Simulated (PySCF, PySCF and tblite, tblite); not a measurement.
# C5H7F3OS: conformers and averaged spectra, part 4 of 4

PySCF and tblite. Atoms count from 0.

## Step 18: Single-point energy, conformer 3: r2SCAN/6-31+G* in cyclohexane

Job settings and geometry (Å):

```
{"job": {"xc": "r2SCAN", "basis": "6-31+G*", "solvent": "cyclohexane", "kind": "sp"}, "charge": 0, "multiplicity": 1}
C      2.313425     0.739400    -0.355143
C      1.368479    -0.433772    -0.281233
O      1.248556    -1.225492    -1.176234
C      0.570313    -0.513393     1.005240
S     -0.930924    -1.524918     0.888197
C     -1.691343    -0.891853    -0.629444
C     -2.001014     0.585890    -0.565778
F     -2.732391     0.963701    -1.621766
F     -0.884806     1.336199    -0.575644
F     -2.684711     0.918509     0.532667
H      2.810254     0.910064     0.597729
H      3.046316     0.574829    -1.142068
H      1.722305     1.622461    -0.599778
H      1.191072    -1.025665     1.743912
H      0.352481     0.487241     1.381907
H     -2.633433    -1.430339    -0.732004
H     -1.071577    -1.080831    -1.506875
```

Log:

```text
coarse grid: 70600 points
cycle   1  E = -967.1815686045  dE =  1.367e+00  |g| = 1.067e+00  |ddm| = 4.655e+00
cycle   2  E = -966.4659748321  dE =  7.156e-01  |g| = 2.173e+00  |ddm| = 7.331e+00
cycle   3  E = -967.3635001172  dE = -8.975e-01  |g| = 3.928e-01  |ddm| = 6.914e+00
cycle   4  E = -967.3957165994  dE = -3.222e-02  |g| = 8.672e-02  |ddm| = 5.656e-01
cycle   5  E = -967.3967998991  dE = -1.083e-03  |g| = 3.678e-02  |ddm| = 2.018e-01
cycle   6  E = -967.3970879667  dE = -2.881e-04  |g| = 6.873e-03  |ddm| = 5.425e-02
cycle   7  E = -967.3970992586  dE = -1.129e-05  |g| = 2.071e-03  |ddm| = 1.924e-02
cycle   8  E = -967.3971003783  dE = -1.120e-06  |g| = 5.888e-04  |ddm| = 4.508e-03
final grid: 151416 points
cycle   9  E = -967.3976683386  dE = -9.706e-07  |g| = 2.671e-03  |ddm| = 1.406e-02
cycle  10  E = -967.3976623091  dE =  6.030e-06  |g| = 6.046e-03  |ddm| = 1.175e-02
cycle  11  E = -967.3976697376  dE = -7.429e-06  |g| = 6.910e-04  |ddm| = 8.395e-03
cycle  12  E = -967.3976698484  dE = -1.108e-07  |g| = 1.012e-04  |ddm| = 1.190e-03
cycle  13  E = -967.3976698506  dE = -2.150e-09  |g| = 3.443e-05  |ddm| = 1.999e-04
cycle  14  E = -967.3976698508  dE = -2.040e-10  |g| = 6.473e-06  |ddm| = 3.921e-05
converged SCF energy = -967.3976698508
```

Wall time 43 s (1 thread of Arm Neoverse N1, shared host); peak memory 1 GiB.

In short: HOMO -5.93 eV, LUMO -1.66 eV; dipole 2.42 D.

## Step 19: Shieldings, conformer 4: WP04/pcSseg-1 in cyclohexane

Job settings and geometry (Å):

```
{"job": {"xc": "WP04", "basis": "pcSseg-1", "solvent": "cyclohexane", "scf": {"conv": 1e-06}, "kind": "nmr", "pop": false}, "charge": 0, "multiplicity": 1}
C     -2.660402     0.451924    -0.544068
C     -1.962060    -0.881447    -0.468005
O     -2.546577    -1.928328    -0.459853
C     -0.446284    -0.815673    -0.413739
S     -0.040611    -0.116315     1.217844
C      1.769509    -0.215960     1.192811
C      2.398684     0.848011     0.317597
F      1.989156     2.074939     0.645394
F      2.114285     0.664426    -0.979198
F      3.732845     0.824123     0.435735
H     -2.252149     1.135008     0.199469
H     -2.489947     0.881174    -1.531456
H     -3.729279     0.320122    -0.390117
H     -0.034768    -1.819974    -0.519599
H     -0.068725    -0.171402    -1.207843
H      2.120122    -1.193302     0.860042
H      2.099205    -0.045297     2.217705
```

Log:

```text
final grid: 151416 points
cycle   1  E = -982.3442940176  dE =  1.491e+00  |g| = 1.655e+00  |ddm| = 3.780e+00
cycle   2  E = -981.1995502222  dE =  1.145e+00  |g| = 2.986e+00  |ddm| = 3.670e+00
cycle   3  E = -982.7290763966  dE = -1.530e+00  |g| = 5.050e-01  |ddm| = 3.150e+00
cycle   4  E = -982.7762095124  dE = -4.713e-02  |g| = 1.879e-01  |ddm| = 4.514e-01
cycle   5  E = -982.7815739409  dE = -5.364e-03  |g| = 5.760e-02  |ddm| = 1.343e-01
cycle   6  E = -982.7822172309  dE = -6.433e-04  |g| = 1.279e-02  |ddm| = 4.648e-02
cycle   7  E = -982.7822492249  dE = -3.199e-05  |g| = 4.080e-03  |ddm| = 1.152e-02
cycle   8  E = -982.7822525628  dE = -3.338e-06  |g| = 1.008e-03  |ddm| = 4.292e-03
cycle   9  E = -982.7822527802  dE = -2.175e-07  |g| = 2.596e-04  |ddm| = 9.630e-04
converged SCF energy = -982.7822527802

GIAO shielding tensors (ppm)
atom      isotropic    diamagn.    paramagn.     s11        s22        s33       span
  0 C      142.940     252.710    -109.770    122.237    129.886    176.696     54.459
  1 C      -35.733     251.736    -287.469   -122.978    -70.418     86.197    209.175
  2 O     -321.063     398.619    -719.682   -861.945   -410.461    309.217   1171.163
  3 C      123.589     257.702    -134.113     98.805    120.234    151.728     52.923
  4 S      452.637    1063.571    -610.934    321.094    371.444    665.372    344.278
  5 C      130.129     255.154    -125.025    111.610    130.403    148.373     36.763
  6 C       34.578     244.565    -209.986     29.106     32.803     41.826     12.719
  7 F      258.499     477.893    -219.395    169.878    256.940    348.679    178.801
  8 F      255.629     481.735    -226.106    172.369    249.583    344.934    172.566
  9 F      249.320     470.045    -220.726    158.280    242.054    347.625    189.344
 10 H       29.087      32.402      -3.315     24.669     29.841     32.751      8.082
 11 H       29.762      29.684       0.078     26.414     29.289     33.582      7.169
 12 H       29.992      26.751       3.241     26.800     27.957     35.219      8.419
 13 H       28.923      33.866      -4.943     25.394     27.588     33.788      8.394
 14 H       27.934      35.451      -7.517     24.476     28.470     30.855      6.379
 15 H       28.761      31.191      -2.430     23.815     28.472     33.997     10.182
 16 H       28.825      28.584       0.241     23.561     28.003     34.910     11.348
```

Run time: 53 s. Hardware: 1 thread of Arm Neoverse N1, shared host; peak memory 1.2 GiB.

In short: HOMO -8.34 eV, LUMO -3.20 eV; dipole 1.44 D.

## Step 20: Single-point energy, conformer 4: r2SCAN/6-31+G* in cyclohexane

The job, as its differences from that of step 19:

```diff
@@ -1,2 +1,2 @@
-{"job": {"xc": "WP04", "basis": "pcSseg-1", "solvent": "cyclohexane", "scf": {"conv": 1e-06}, "kind": "nmr", "pop": false}, "charge": 0, "multiplicity": 1}
+{"job": {"xc": "r2SCAN", "basis": "6-31+G*", "solvent": "cyclohexane", "kind": "sp"}, "charge": 0, "multiplicity": 1}
 C     -2.660402     0.451924    -0.544068
```

Log:

```text
coarse grid: 70600 points
cycle   1  E = -967.1778993020  dE =  1.362e+00  |g| = 1.066e+00  |ddm| = 4.603e+00
cycle   2  E = -966.4644116705  dE =  7.135e-01  |g| = 2.169e+00  |ddm| = 1.070e+01
cycle   3  E = -967.3607396679  dE = -8.963e-01  |g| = 3.860e-01  |ddm| = 1.012e+01
cycle   4  E = -967.3920118842  dE = -3.127e-02  |g| = 8.726e-02  |ddm| = 5.147e-01
cycle   5  E = -967.3930542419  dE = -1.042e-03  |g| = 3.946e-02  |ddm| = 1.790e-01
cycle   6  E = -967.3933917547  dE = -3.375e-04  |g| = 6.547e-03  |ddm| = 5.361e-02
cycle   7  E = -967.3934013602  dE = -9.605e-06  |g| = 2.274e-03  |ddm| = 1.747e-02
final grid: 151416 points
cycle   8  E = -967.3938823702  dE =  1.655e-06  |g| = 5.001e-03  |ddm| = 2.111e-02
cycle   9  E = -967.3938643119  dE =  1.806e-05  |g| = 1.064e-02  |ddm| = 2.996e-02
cycle  10  E = -967.3938873194  dE = -2.301e-05  |g| = 1.531e-03  |ddm| = 1.861e-02
cycle  11  E = -967.3938878856  dE = -5.662e-07  |g| = 1.742e-04  |ddm| = 2.695e-03
cycle  12  E = -967.3938878935  dE = -7.941e-09  |g| = 3.559e-05  |ddm| = 3.344e-04
cycle  13  E = -967.3938878937  dE = -2.344e-10  |g| = 1.321e-05  |ddm| = 5.304e-05
converged SCF energy = -967.3938878937
```

It took 39 s on 1 thread of Arm Neoverse N1, shared host; peak memory 1 GiB.

This run: HOMO -6.12 eV, LUMO -1.84 eV; dipole 1.62 D.

## Step 21: Averages: properties at WP04/pcSseg-1 in cyclohexane

Job settings and geometry (Å):

```
{"job": {"study": "conf", "smiles": "CC(=O)CSCC(F)(F)F", "search": {"seed": 5510, "n_embed": 150, "ff_keep": 22, "window": 3.0, "nmax": 6, "temps": [220, 260, 298.15, 340, 380], "t_ref": 298.15, "order": 0.002}, "level": {"nmr": {"xc": "WP04", "basis": "pcSseg-1", "solvent": "cyclohexane", "scf": {"conv": 1e-06}}, "sp": {"xc": "r2SCAN", "basis": "6-31+G*", "solvent": "cyclohexane"}, "alter": {"geometry": "GFN1-xTB"}, "change": "WP04/pcSseg-1; solvent cyclohexane; energies r2SCAN/6-31+G*; conv 1e-06; GFN1-xTB geometries", "top": 4}, "kind": "conf"}, "charge": 0, "multiplicity": 1}
C     -2.672545     0.016998     0.884841
C     -1.538882     0.356657    -0.050840
O     -1.258054     1.489691    -0.349367
C     -0.711767    -0.810275    -0.526290
S      0.578597    -0.981712     0.749155
C      1.575126     0.491499     0.404829
C      2.584059     0.237628    -0.695276
F      1.998406    -0.076658    -1.857168
F      3.414759    -0.762977    -0.385576
F      3.333758     1.326531    -0.908201
H     -3.082520     0.926245     1.319334
H     -3.451587    -0.500107     0.324846
H     -2.317461    -0.646666     1.671842
H     -1.259518    -1.750454    -0.528347
H     -0.272916    -0.620016    -1.504106
H      2.121774     0.730737     1.316510
H      0.951773     1.342218     0.123903
```

Log:

```text
conformer  sym    E(xTB)   E(DFT)   G(298.15 K)  weight  dipole/D
    1     C1      0.000    0.000    0.000   0.5957    3.318
    2     C1      0.849    0.856    0.717   0.1776    3.093
    3     C1      1.283    0.790    0.606   0.2141    2.417
    4     C1      3.409    3.390    2.291   0.0125    1.620

mean shielding (ppm) by class
class atoms           220 K      260 K   298.15 K      340 K      380 K
  0 C  0            143.469    143.408    143.361    143.319    143.284
  1 C  1            -34.432    -34.641    -34.799    -34.937    -35.044
  2 O  2           -284.485   -285.959   -287.165   -288.336   -289.346
  3 C  3            130.626    130.411    130.228    130.044    129.878
  4 S  4            452.855    453.469    453.925    454.316     454.61
  5 C  5            133.311    133.368      133.4    133.414    133.412
  6 C  6             34.503     34.537     34.563     34.585     34.601
  7 F  7,8,9        255.658    255.553    255.471    255.395    255.333
  8 H  10,11,12      29.585     29.586     29.587     29.587     29.588
  9 H  13,14         28.799     28.787     28.776     28.766     28.756
 10 H  15,16         28.717     28.715     28.714     28.714     28.714
```

Run time: 6.4 min. Hardware: 1 thread of Arm Neoverse N1, shared host. This counts the runs that the step sums up.

Against the first level, at 298 K (shieldings, ppm; largest changes first):

```
        atoms  WP04/pcSseg-1 in acetone  WP04/pcSseg-1 in cyclohexane  change
           O2                    -268.5                        -287.2   -18.7
           S4                       448                           454      +6
           C1                     -39.7                         -34.8    +4.9
           C6                      33.4                          34.6    +1.2
           C3                     129.4                         130.2    +0.8
   F7, F8, F9                     254.8                         255.5    +0.7
     H15, H16                     28.42                         28.71   +0.29
     H13, H14                     28.57                         28.78   +0.20
           C0                     143.6                         143.4    -0.2
H10, H11, H12                     29.51                         29.59   +0.08
```

Weights: from PBE0/def2-SVP in acetone energies 1: 57 %, 2: 17 %, 3: 25 %, 4: 2 %; from r2SCAN/6-31+G* in cyclohexane energies 1: 60 %, 2: 18 %, 3: 21 %, 4: 1 % (with a dispersion term where the level has one and the same thermal terms, so they don't follow from the SCF energies alone). Times: 5.7 min and 6.4 min.

## Step 22: What came out

This closing draws on all 4 parts.

| quantity | value |
| --- | --- |
| conformers | 4; the first in weight is no. 1 (C1), 57 % at 298 K |
| root-mean-square dipole | 3.54 D |
| averaged 13C shifts (WP04/pcSseg-1 in acetone) | 215.6, 142.5, 46.5, 42.5, 32.3 ppm |
| averaged 1H shifts (WP04/pcSseg-1 in acetone) | 3.56, 3.41, 2.47 ppm |

**Reading.** Conformer 1 leads with 57 % at 298 K, and its share goes from 66 % at 220 K to 50 % at 380 K. Among conformers over 5 %, H13, H14 differ by 0.61 ppm, while the average moves by 0.05 ppm from 220 to 380 K. Between WP04/pcSseg-1 in acetone and WP04/pcSseg-1 in cyclohexane, O2 changes most, by 18.7 ppm of raw shielding (the geometries differ too); the energies behind both averages, dispersion terms included where typed, rank the same conformer first.
